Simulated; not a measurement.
**PrWCl2: from a guess to a relaxed structure**

The task: take a trial cell of PrWCl2 to zero force and stress.

Computed with an electronic-structure code (DFT PBE, scalar-relativistic, plane waves, PAW; 4f electrons in the core of a trivalent norm-conserving potential, unless a step's input says otherwise).

2 further runs of the same task are left out: 1 that didn't finish, 1 set aside as unsound or not needed.

## (1) Starting point

It takes space group P6/mmm (No. 191, hexagonal). Conventional cell: a = 4.368 Å, b = 4.368 Å, c = 7.575 Å, α = 90.00°, β = 90.00°, γ = 120.00°. Pr (site symmetry 6/mmm) is surrounded by 6 Cl at 2.52 Å. W (site symmetry 6/mmm) has 2 Pr at 3.79 Å in its first shell of neighbours. Cl (site symmetry -6m2) is surrounded by 3 Pr at 2.52 Å and 3 Cl at 2.52 Å.

As a file:

```cif
data_structure
_symmetry_space_group_name_H-M 'P6/mmm'
_symmetry_Int_Tables_number 191
_cell_length_a 4.3683
_cell_length_b 4.3683
_cell_length_c 7.5745
_cell_angle_alpha 90.000
_cell_angle_beta 90.000
_cell_angle_gamma 120.000
_cell_volume 125.17
loop_
_atom_site_label
_atom_site_type_symbol
_atom_site_symmetry_multiplicity
_atom_site_Wyckoff_symbol
_atom_site_fract_x
_atom_site_fract_y
_atom_site_fract_z
_atom_site_occupancy
Pr1 Pr 1 b 0.00000 0.00000 0.50000 1
W1 W 1 a 0.00000 0.00000 0.00000 1
Cl1 Cl 2 d 0.33333 0.66667 0.50000 1
```

A structure generator made this guess: random cell by space group and Wyckoff sites (P6/mmm, No. 191). The dimensions are guesses.

## (2) A first look at the guess

File input.yaml:

```yaml
crystal:
  lattice:
    - [4.36830093, 0.0, 0.0]
    - [-2.18415046, 3.78305958, 0.0]
    - [0.0, 0.0, 7.57454572]
  atoms:
    - { symbol: Pr, position: [0.0, 0.0, 0.5] }
    - { symbol: W, position: [0.0, 0.0, 0.0] }
    - { symbol: Cl, position: [0.33333333, 0.66666667, 0.5] }
    - { symbol: Cl, position: [0.66666667, 0.33333333, 0.5] }
basis:
  ecutwfc: 660
kpoints:
  mp_grid: { grid: [6, 6, 2] }
hamiltonian:
  xc: pbe
  pseudopotentials:
    kind: paw
    paw: { Pr: "pseudopotentials/pbe/nc/lanthanide_3plus/Pr.nc.paw" }
scf:
  occupations: { method: gaussian, width: 0.1 }
  lower_state_search: "off"
output:
  forces: true
  stress: true
  eigenvalues: true
```

Run with:

```sh
$ dft run input.yaml --threads 1 --pin off --max-ram 2560MiB --backend cpu --events-out ev --progress --plain --runs-dir out
```

Standard output (excerpt; [...] marks lines left out):

```text
Warning: RAYON_NUM_THREADS=1 ignored (pool sized by the plan → 1); use --threads N
Pr: read from a norm-conserving record beside PAW files; such a site has no one-centre terms, and under a hybrid no exact exchange with its core (scaled_semilocal), whatever hamiltonian.pseudopotentials.frozen_core_exchange says
[...]
Pseudopotentials: kind: paw
Pseudopotential: Pr, nc, valence charge 11, recommended cutoff 653.07327 eV (normal), <dir>
Pseudopotential: W, paw, valence charge 14, recommended cutoff 420 eV (normal), W.paw
Pseudopotential: Cl, paw, valence charge 7, recommended cutoff 420 eV (normal), Cl.paw
Functional definition: PBE
[...]
Crystal: 4 atoms, lattice volume = 125.173 Å³
Basis set: ecut = 660 eV, 4753 PW (Γ), exchange–correlation on 80×80×128 points (8 copies of the dense FFT grid, shifted against one another)
Bands: 24, of which v1, the nominal top of the filled ones, is band 20 counted from 1 (19 counted from 0)
Symmetry: 24 space group operations
Space group: P6/mmm (ITA 191), of the structure as read, at distance tolerance 5.0e-5 Å
k-points: 14 of 72
[...]
SCF iter   1: F=—  HF=-13540.484924 eV  |F-HF|=—  |Δ(HF+E_count)|=         —  Δρ=5.30e-2  dr2=9.27e0  ethr=3.10e-3  ⟨swp⟩=5.6  Hψ=1464  notcnv=0
[...]
SCF iter  11: F=-13538.991288 eV  HF=-13538.991288 eV  |F-HF|=7.28e-12  |Δ(HF+E_count)|=   2.73e-7  Δρ=4.16e-6  dr2=4.96e-8  ethr=2.56e-10  ⟨swp⟩=6.7  Hψ=1659  notcnv=0
[...]
SCF converged after 11 iterations
Free energy (F): -13538.991288 eV
[...]
E sigma→0 (E₀):  -13538.960243 eV
Entropy (-TS):   -0.062090 eV (-15.522 meV/atom)
Fermi energy:    7.142817 eV
[...]
--- Forces (eV/Å), atoms counted from 1 ---
  atom   1  Pr     0.00000000     0.00000000     0.00000000
  atom   2  W      0.00000000    -0.00000000     0.00000000
  atom   3  Cl     0.00000000    -0.00000000     0.00000000
  atom   4  Cl    -0.00000000     0.00000000     0.00000000
[...]
--- Stress (GPa, compression-positive) ---
       32.566021       0.000000       0.000000
        0.000000      32.566021       0.000000
        0.000000       0.000000      -4.260178
  P = ⅓ Tr σ = 20.2906 GPa (202.906 kbar)
--- Band table (eV; the first three rows and the last of 14) ---
  k-point 0: bands = ["-67.1753", "-31.4068", "-31.4068", "-31.2097", "-29.6570", "-12.1390", "-12.1390", "-11.9093", "-11.6141", "-8.4332", "-2.1501", "-2.1501", "0.7606", "3.5330", "3.8918", "5.2587", "5.2587", "6.3676", "7.1353", "7.1353", "7.3980", "7.3980", "9.0881", "9.1783"]
[...]
```

Wall time 8.2 s (1 thread of Intel Xeon at 2.50GHz (Skylake/Cascade Lake), shared host); peak memory 0.45 GiB.

Read-out: pressure 20.3 GPa, largest force 0.00 eV/Å, gap on this mesh none (metal). A cheap, loose relaxation comes first.

## (3) A loose first relaxation

Changes to input.yaml since step 2:

```diff
@@ -26 +26,9 @@
   eigenvalues: true
+  populations: true
+magnetization:
+  spin_polarized: true
+relax:
+  adjacent_minimum: "off"
+  f_tol: 0.04
+  max_steps: 70
+  cell: { stress_tol: 0.4 }
```

Run with:

```sh
$ dft run input.yaml --threads 1 --pin off --max-ram 2560MiB --backend cpu --events-out ev --progress --plain --runs-dir out
```

Standard output:

```text
Warning: RAYON_NUM_THREADS=1 ignored (pool sized by the plan → 1); use --threads N
Pr: read from a norm-conserving record beside PAW files; such a site has no one-centre terms, and under a hybrid no exact exchange with its core (scaled_semilocal), whatever hamiltonian.pseudopotentials.frozen_core_exchange says
band count auto-derived: 27 (N_el = 39.0; filled up to band 20; 24 by the electrons, moments and atoms)
Engine: dft, x86_64-unknown-linux-gnu
[... 5 set-up lines as earlier in the session ...]
  parameter kappa = 0.804
  parameter beta = 0.06672455060314922
  exchange = pbe_x(kappa = kappa, mu = beta*pi^2/3)
  correlation = pbe_c(beta = beta)
Crystal: 4 atoms, lattice volume = 125.173 Å³
Basis set: ecut = 660 eV, 4753 PW (Γ), exchange–correlation on 80×80×128 points (8 copies of the dense FFT grid, shifted against one another)
Bands: 27, of which v1, the nominal top of the filled ones, is band 20 counted from 1 (19 counted from 0)
[... 2 set-up lines as earlier in the session ...]
k-points: 14 of 72
Non-local potential: Pr, projectors of the file, l = 0: 2, l = 1: 2, l = 2: 2, l = 3: 1
Non-local potential: W, projectors of the file, l = 0: 3, l = 1: 2, l = 2: 2, l = 3: 1
Non-local potential: Cl, projectors of the file, l = 0: 2, l = 1: 2, l = 2: 2
PAW form: soft (Blöchl's): semilocal exchange-correlation on the pseudo side does not see the compensation charge
PAW one-centre angular grid: W, 590 points (default); XC on 64 Gauss nodes
PAW one-centre angular grid: Cl, 110 points (default); XC on 64 Gauss nodes
Initial density: superposition of atomic densities (chi_scale 0.1, normalization cell, long waves kept (reshape's long-wave potential 0.07 eV rms))
Initial wavefunctions: pseudopotential atomic-orbital guess
Functional: x = pbe(κ = 0.804, μ = 0.2195149727645171), c = pbe(β = 0.06672455060314922)
SCF iter   1: F=—  HF=-13540.485130 eV  |F-HF|=—  |Δ(HF+E_count)|=         —  Δρ=2.65e-2 (↑2.65e-2 ↓2.65e-2)  dr2=9.27e0  dr2_m=0.00e0  M=0.000 μB ∫|m|=0.000 μB  β_m=0.30  ethr=3.10e-3  ⟨swp⟩=6.3  Hψ=1795  notcnv=0
preconditioner: auto → Kerker (q_TF=auto, 2.246 Å⁻¹)  [metal: Δε(μ)=0.024 eV  Ē_g=5.145 eV  σ=0.100 eV  W_gap=0.14  n_scr=22 (ndim 8)  ℏωp=14.5 eV  f_vac=0.003  D(μ)=14.17/eV (n_scr^D=208)]
spin=Collinear: Kerker preconditioning applied to the charge; magnetization (m = ρ↑ − ρ↓) channel mixes plain (no charge-response kernel on spin).
SCF iter   2: F=—  HF=-13539.560611 eV  |F-HF|=—  |Δ(HF+E_count)|=   9.25e-1  Δρ=1.41e-2 (↑1.41e-2 ↓1.41e-2)  dr2=1.69e0  dr2_m=0.00e0  M=0.000 μB ∫|m|=0.000 μB  β_m=0.39  ethr=3.10e-3  ⟨swp⟩=3.1  Hψ=615  notcnv=0  defer=11
SCF iter   3: F=—  HF=-13536.299152 eV  |F-HF|=—  |Δ(HF+E_count)|=    3.26e0  Δρ=6.70e-2 (↑6.70e-2 ↓5.67e-2)  dr2=1.24e0  dr2_m=4.27e0  M=6.393 μB ∫|m|=6.393 μB  ethr=3.10e-3  ⟨swp⟩=3.0  Hψ=585  notcnv=0  defer=12
Mixer restart at iter 3: flushing history
SCF iter   4: F=—  HF=-13540.832911 eV  |F-HF|=—  |Δ(HF+E_count)|=         —  Δρ=1.54e-2 (↑1.54e-2 ↓1.29e-2)  dr2=1.88e0  dr2_m=4.20e-2  M=5.508 μB ∫|m|=5.515 μB  β_m=0.39  ethr=3.10e-3  ⟨swp⟩=4.0  Hψ=1945  notcnv=0  defer=21
SCF iter   5: F=—  HF=-13540.539812 eV  |F-HF|=—  |Δ(HF+E_count)|=   2.93e-1  Δρ=9.46e-3 (↑7.59e-3 ↓9.46e-3)  dr2=6.95e-1  dr2_m=1.63e-2  M=5.444 μB ∫|m|=5.445 μB  β_m=0.65  ethr=3.10e-3  ⟨swp⟩=1.9  Hψ=1118  notcnv=0  defer=37
SCF iter   6: F=—  HF=-13540.431661 eV  |F-HF|=—  |Δ(HF+E_count)|=   1.08e-1  Δρ=1.02e-2 (↑1.02e-2 ↓3.73e-3)  dr2=2.96e-1  dr2_m=3.91e-2  M=5.051 μB ∫|m|=5.052 μB  β_m=0.83  ethr=1.78e-3  ⟨swp⟩=3.1  Hψ=1216  notcnv=0  defer=44
SCF iter   7: F=—  HF=-13540.470252 eV  |F-HF|=—  |Δ(HF+E_count)|=   3.86e-2  Δρ=9.74e-3 (↑9.74e-3 ↓1.43e-3)  dr2=3.77e-1  dr2_m=2.73e-2  M=5.100 μB ∫|m|=5.100 μB  β_m=0.67  ethr=7.58e-4  ⟨swp⟩=2.6  Hψ=1213  notcnv=0  defer=43
SCF iter   8: F=—  HF=-13540.455747 eV  |F-HF|=—  |Δ(HF+E_count)|=   1.45e-2  Δρ=7.01e-3 (↑7.01e-3 ↓8.50e-4)  dr2=2.23e-1  dr2_m=1.32e-2  M=5.022 μB ∫|m|=5.023 μB  β_m=0.84  ethr=7.58e-4  ⟨swp⟩=1.1  Hψ=765  notcnv=0  defer=42
SCF iter   9: F=—  HF=-13540.441669 eV  |F-HF|=—  |Δ(HF+E_count)|=   1.41e-2  Δρ=3.49e-3 (↑3.49e-3 ↓5.77e-4)  dr2=6.76e-2  dr2_m=3.17e-3  M=4.897 μB ∫|m|=4.897 μB  β_m=0.81  ethr=5.73e-4  ⟨swp⟩=1.2  Hψ=719  notcnv=0  defer=42
SCF iter  10: F=—  HF=-13540.438463 eV  |F-HF|=—  |Δ(HF+E_count)|=   3.21e-3  Δρ=7.66e-4 (↑7.66e-4 ↓3.75e-4)  dr2=1.34e-3  dr2_m=3.09e-4  M=4.748 μB ∫|m|=4.748 μB  β_m=0.78  ethr=1.73e-4  ⟨swp⟩=1.7  Hψ=794  notcnv=0  defer=42
SCF iter  11: F=—  HF=-13540.438878 eV  |F-HF|=—  |Δ(HF+E_count)|=   4.14e-4  Δρ=4.19e-4 (↑4.19e-4 ↓2.25e-4)  dr2=6.56e-4  dr2_m=1.01e-4  M=4.739 μB ∫|m|=4.739 μB  β_m=0.89  ethr=3.44e-6  ⟨swp⟩=1.8  Hψ=890  notcnv=0  defer=42
SCF iter  12: F=—  HF=-13540.439692 eV  |F-HF|=—  |Δ(HF+E_count)|=   8.14e-4  Δρ=3.02e-4 (↑3.02e-4 ↓1.17e-4)  dr2=4.92e-4  dr2_m=2.96e-5  M=4.683 μB ∫|m|=4.688 μB  β_m=0.94  ethr=1.68e-6  ⟨swp⟩=2.2  Hψ=1134  notcnv=0  defer=42
SCF iter  13: F=—  HF=-13540.439711 eV  |F-HF|=—  |Δ(HF+E_count)|=   1.87e-5  Δρ=1.53e-4 (↑1.53e-4 ↓6.74e-5)  dr2=1.45e-4  dr2_m=7.16e-6  M=4.682 μB ∫|m|=4.688 μB  β_m=0.97  ethr=1.26e-6  ⟨swp⟩=1.7  Hψ=747  notcnv=0  defer=42
SCF iter  14: F=—  HF=-13540.439721 eV  |F-HF|=—  |Δ(HF+E_count)|=   1.08e-5  Δρ=4.51e-5 (↑4.51e-5 ↓2.51e-5)  dr2=1.30e-5  dr2_m=7.99e-7  M=4.681 μB ∫|m|=4.688 μB  β_m=0.99  ethr=3.71e-7  ⟨swp⟩=2.0  Hψ=771  notcnv=0  defer=42
SCF iter  15: F=—  HF=-13540.439872 eV  |F-HF|=—  |Δ(HF+E_count)|=   1.51e-4  Δρ=6.35e-6 (↑6.35e-6 ↓5.31e-6)  dr2=2.16e-7  dr2_m=2.37e-8  M=4.679 μB ∫|m|=4.687 μB  β_m=0.99  ethr=3.33e-8  ⟨swp⟩=2.0  Hψ=1004  notcnv=0  defer=42
iter 16 did not close the SCF: its close was put off until two iterations running show no level that it waits for move by more than its bar (scf_convergence_deferred on its scf_iter line)
SCF iter  16: F=-13540.439872 eV  HF=-13540.439872 eV  |F-HF|=4.28e-8  |Δ(HF+E_count)|=   1.51e-7  Δρ=2.57e-6 (↑2.20e-6 ↓2.57e-6)  dr2=7.67e-8  dr2_m=3.10e-9  M=4.678 μB ∫|m|=4.687 μB  β_m=1.00  ethr=2.56e-10  ⟨swp⟩=10.2  Hψ=3892  notcnv=0
iter 17 did not close the SCF: its close was put off until two iterations running show no level that it waits for move by more than its bar (scf_convergence_deferred on its scf_iter line)
SCF iter  17: F=-13540.439872 eV  HF=-13540.439872 eV  |F-HF|=1.85e-9  |Δ(HF+E_count)|=   2.67e-8  Δρ=1.13e-6 (↑1.13e-6 ↓6.30e-7)  dr2=4.44e-9  dr2_m=4.97e-10  M=4.678 μB ∫|m|=4.687 μB  β_m=1.00  ethr=1.97e-10  ⟨swp⟩=2.9  Hψ=2484  notcnv=0
SCF iter  18: F=-13540.439872 eV  HF=-13540.439872 eV  |F-HF|=2.42e-10  |Δ(HF+E_count)|=   5.52e-9  Δρ=2.75e-7 (↑2.54e-7 ↓2.75e-7)  dr2=2.35e-10  dr2_m=5.54e-11  M=4.678 μB ∫|m|=4.687 μB  ethr=1.14e-11  ⟨swp⟩=1.5  Hψ=2117  notcnv=0
SCF 1 converged in 18 iterations: F = -13540.439872 eV  dr2 = 2.35e-10
relax step   1: F+E_penalty+E_count = -13540.43987227 eV  Δ(F+E_penalty+E_count) = +0.000e0 eV  max|allowed force component| = 8.095e-17 eV/Å  Δτ_max = 0.0000 Å  P = +22.969 GPa  Ω = 125.173 Å³  (18 SCF iters, dr2 threshold 1.00e-7 eV, accepted)
[... from here on, the SCF cycles and remarks between the steps are left out ...]
relax step   2: F+E_penalty+E_count = -13542.59482447 eV  Δ(F+E_penalty+E_count) = -2.155e0 eV  max|allowed force component| = 1.295e-16 eV/Å  Δτ_max = 0.0000 Å  P = +11.684 GPa  Ω = 136.615 Å³  energy of the carried Pulay correction = -1.002e-4 eV  (11 SCF iters, dr2 threshold 4.00e-7 eV, accepted)
relax step   3: F+E_penalty+E_count = -13543.81222824 eV  Δ(F+E_penalty+E_count) = -1.217e0 eV  max|allowed force component| = 8.095e-17 eV/Å  Δτ_max = 0.0000 Å  P = +4.946 GPa  Ω = 145.751 Å³  energy of the carried Pulay correction = -1.756e-4 eV  (13 SCF iters, dr2 threshold 4.00e-7 eV, accepted)
relax step   4: F+E_penalty+E_count = -13544.39524471 eV  Δ(F+E_penalty+E_count) = -5.830e-1 eV  max|allowed force component| = 6.245e-17 eV/Å  Δτ_max = 0.0000 Å  P = +1.566 GPa  Ω = 149.451 Å³  energy of the carried Pulay correction = -2.072e-4 eV  (10 SCF iters, dr2 threshold 4.00e-7 eV, accepted)
relax step   5: F+E_penalty+E_count = -13544.57434457 eV  Δ(F+E_penalty+E_count) = -1.791e-1 eV  max|allowed force component| = 7.864e-17 eV/Å  Δτ_max = 0.0000 Å  P = -0.685 GPa  Ω = 154.360 Å³  energy of the carried Pulay correction = -2.466e-4 eV  (10 SCF iters, dr2 threshold 4.00e-7 eV, accepted)
relax step   6: F+E_penalty+E_count = -13544.57713150 eV  Δ(F+E_penalty+E_count) = -2.787e-3 eV  max|allowed force component| = 5.551e-17 eV/Å  Δτ_max = 0.0000 Å  P = +0.393 GPa  Ω = 148.071 Å³  energy of the carried Pulay correction = -2.010e-4 eV  (10 SCF iters, dr2 threshold 4.00e-7 eV, accepted)
relax step   7: F+E_penalty+E_count = -13544.58422918 eV  Δ(F+E_penalty+E_count) = -7.098e-3 eV  max|allowed force component| = 6.476e-17 eV/Å  Δτ_max = 0.0000 Å  P = +0.002 GPa  Ω = 150.390 Å³  energy of the carried Pulay correction = -2.179e-4 eV  (8 SCF iters, dr2 threshold 4.00e-7 eV, accepted)
relax step   8: F+E_penalty+E_count = -13544.59960680 eV  Δ(F+E_penalty+E_count) = -1.538e-2 eV  max|allowed force component| = 8.789e-17 eV/Å  Δτ_max = 0.0000 Å  P = +0.157 GPa  Ω = 150.390 Å³  stress off target by 2.18e-1 GPa  SCF on the basis re-selected at this cell (its energy is not comparable with the rows above)  (5 SCF iters)
basis re-selected at this cell: Δ(F+E_penalty+E_count) = -1.538e-2 eV, ΔP = +0.155 GPa vs the last step (what re-selecting the basis moved, of the pressure what is left beyond the Pulay correction that the steps carried, after the strain that the cell walked since its last selection, with what the two solves' SCF thresholds leave and, on support functions, any second-order correction that the steps lacked; it is no measure of the basis error at this ecutwfc). The dense FFT grid was sized anew with the basis: this SCF ran on 45×45×60 points, the steps before it on 40×40×64, so part of this shift can come from that change (see relax.cell in the input reference). This SCF's stress stands 2.18e-1 GPa from its target on what of the cell is left free (relax.cell.stress_tol is 4.00e-1 GPa) and its largest allowed force component is 8.79e-17 eV/Å (relax.f_tol is 4.00e-2 eV/Å): within both
SCF converged after 5 iterations
Magnetization: 5.9565 μB (22.4782 up, 16.5218 down)
Absolute magnetization: 5.9565 μB (∫|ρ↑−ρ↓|, with the PAW one-centre terms)
Spin contamination: 0.0073 ħ² per cell (⟨S²⟩ above its minimum at these occupations)
Per-site moments (μB) at R_I (Å): [(0.2077730868731898, 1.2283329602332758), (4.001479763669493, 1.3464111753447467), (0.027898294981262776, 1.2283329602332758), (0.027898294981262863, 1.2283329602332758)]
Free energy (F): -13544.599607 eV
Harris-Foulkes:  -13544.599607 eV  (|F-HF|=2.86e-10)
Internal energy: -13544.595022 eV  (E = F + TS)
E sigma→0 (E₀):  -13544.597314 eV
Entropy (-TS):   -0.004585 eV (-1.146 meV/atom)
Fermi energy:    5.183830 eV
--- Per-component energies (eV) ---
  E_band       = -474.321629
  E_kinetic    = 1001.944258
  E_local      = -2756.777095  (includes V_loc(G=0)·N_el)
  E_nonlocal   = 127.296271
  E_hartree    = 962.801370
  E_xc         = -709.898577
  E_vxc        = -651.260299  (∫ρ·V_xc dr)
  E_paw        = -9883.147501  (= ΣΔE_a)
  E_vpaw       = -121.128069  (= ΣTr[D̂ρ^β])
  E_aug_tail   = 0.000008  (compensation charges beyond the density's cutoff)
  E_ewald      = -2286.813754
  E_smearing   = -0.004585  (= −TS)
  E_closure    = -0.000000  (closes the sum)
  Σ components = -13544.599607   (vs F -13544.599607, Δ=0.00e0)
--- Forces (eV/Å), atoms counted from 1 ---
  atom   1  Pr     0.00000000     0.00000000     0.00000000
  atom   2  W     -0.00000000     0.00000000     0.00000000
  atom   3  Cl     0.00000000    -0.00000000     0.00000000
  atom   4  Cl    -0.00000000     0.00000000    -0.00000000
  max |Σ_I F_I| component: 1.85e-17 eV/Å
--- Stress (GPa, compression-positive) ---
        0.217826      -0.000000       0.000000
       -0.000000       0.217826      -0.000000
        0.000000       0.000000       0.036164
  P = ⅓ Tr σ = 0.1573 GPa (1.573 kbar)
--- Band table (eV; the first three rows and the last of 28) ---
  k-point 0 ↑: bands = ["-68.5744", "-33.1576", "-33.1288", "-33.1288", "-32.0474", "-13.9774", "-13.9516", "-13.9516", "-11.1889", "-9.8177", "-0.6750", "-0.6750", "0.7828", "1.5617", "2.2245", "2.4806", "2.4806", "3.7534", "4.1014", "4.1014", "4.6470", "4.6470", "7.8084", "7.8084", "8.1199", "8.9063", "9.7811"]
[... 3 lines left out ...]
--- Relaxed structure (7 steps of the walk, 7 accepted, 1 SCFs on fresh bases) ---
  F+E_penalty+E_count = -13544.59960680 eV   max|allowed force component| = 8.789e-17 eV/Å   (the final SCF, on the basis selected at the relaxed cell)
  cell:  # Å, volume = 150.3903 Å³
    - [5.157660838146702, -3.4083925621113573e-9, 0.0]
    - [-2.5788304161215967, 4.466665311643381, 0.0]
    - [0.0, 0.0, 6.528054183489682]
  atoms:
    - { symbol: Pr, position: [-4.454064272642985e-34, 2.8305052125928876e-34, 0.5000000000000001] }
    - { symbol: W, position: [-6.213223658295598e-34, -2.965733104588147e-34, 0.0] }
    - { symbol: Cl, position: [0.3333333333333333, 0.6666666666666666, 0.5000000000000001] }
    - { symbol: Cl, position: [0.6666666666666666, 0.33333333333333326, 0.5000000000000001] }
--- Löwdin populations: 4 sites ---
  site symbol       q [e]    m [muB]
     0     Pr     10.4184     0.6251
     1      W     13.8220     5.2432
     2     Cl      7.3231     0.0214
     3     Cl      7.3231     0.0214
  spilling = 0.002909 (of n_electrons = 39.000000)
```

Run time: 3.4 min. Hardware: 1 thread of Intel Xeon at 2.50GHz (Skylake/Cascade Lake), shared host; peak memory 0.63 GiB.

The steps of the relaxation:

```
step  energy from step 1 (eV/cell)  largest force component (eV/Å)  pressure (GPa)  volume (Å³)
   1                        0.0000                          0.0000           22.97       125.17
   2                       -2.1550                          0.0000           11.68       136.62
   3                       -3.3724                          0.0000            4.95       145.75
   4                       -3.9554                          0.0000            1.57       149.45
   5                       -4.1345                          0.0000           -0.68       154.36
   6                       -4.1373                          0.0000            0.39       148.07
   7                       -4.1444                          0.0000            0.00       150.39
   8                       -4.1597                          0.0000            0.16       150.39
```

Step 1 is the start. Step 8 repeats the geometry before it on a plane-wave basis chosen anew for that cell, so its energy need not be comparable with the rows above.

|  | before | after | change |
| --- | --- | --- | --- |
| a (Å) | 4.368 | 5.158 | +18.1 % |
| b (Å) | 4.368 | 5.158 | +18.1 % |
| c (Å) | 7.575 | 6.528 | -13.8 % |
| volume (Å³/atom) | 31.29 | 37.60 | +20.1 % |
| shortest distance (Å) | 2.522 | 2.978 | +18.1 % |
| space group (0.01 Å) | P6/mmm | P6/mmm | same |

The run keeps the 24 symmetry operations of the start, so it could not have lowered the symmetry.

Per atom:

| atom | moment in the atom's sphere (μB) | Löwdin electrons |
| --- | --- | --- |
| Pr1 | 0.21 | 10.42 |
| W2 | 4.00 | 13.82 |
| Cl3 | 0.03 | 7.32 |
| Cl4 | 0.03 | 7.32 |

(Continued in part 2 of 2.)
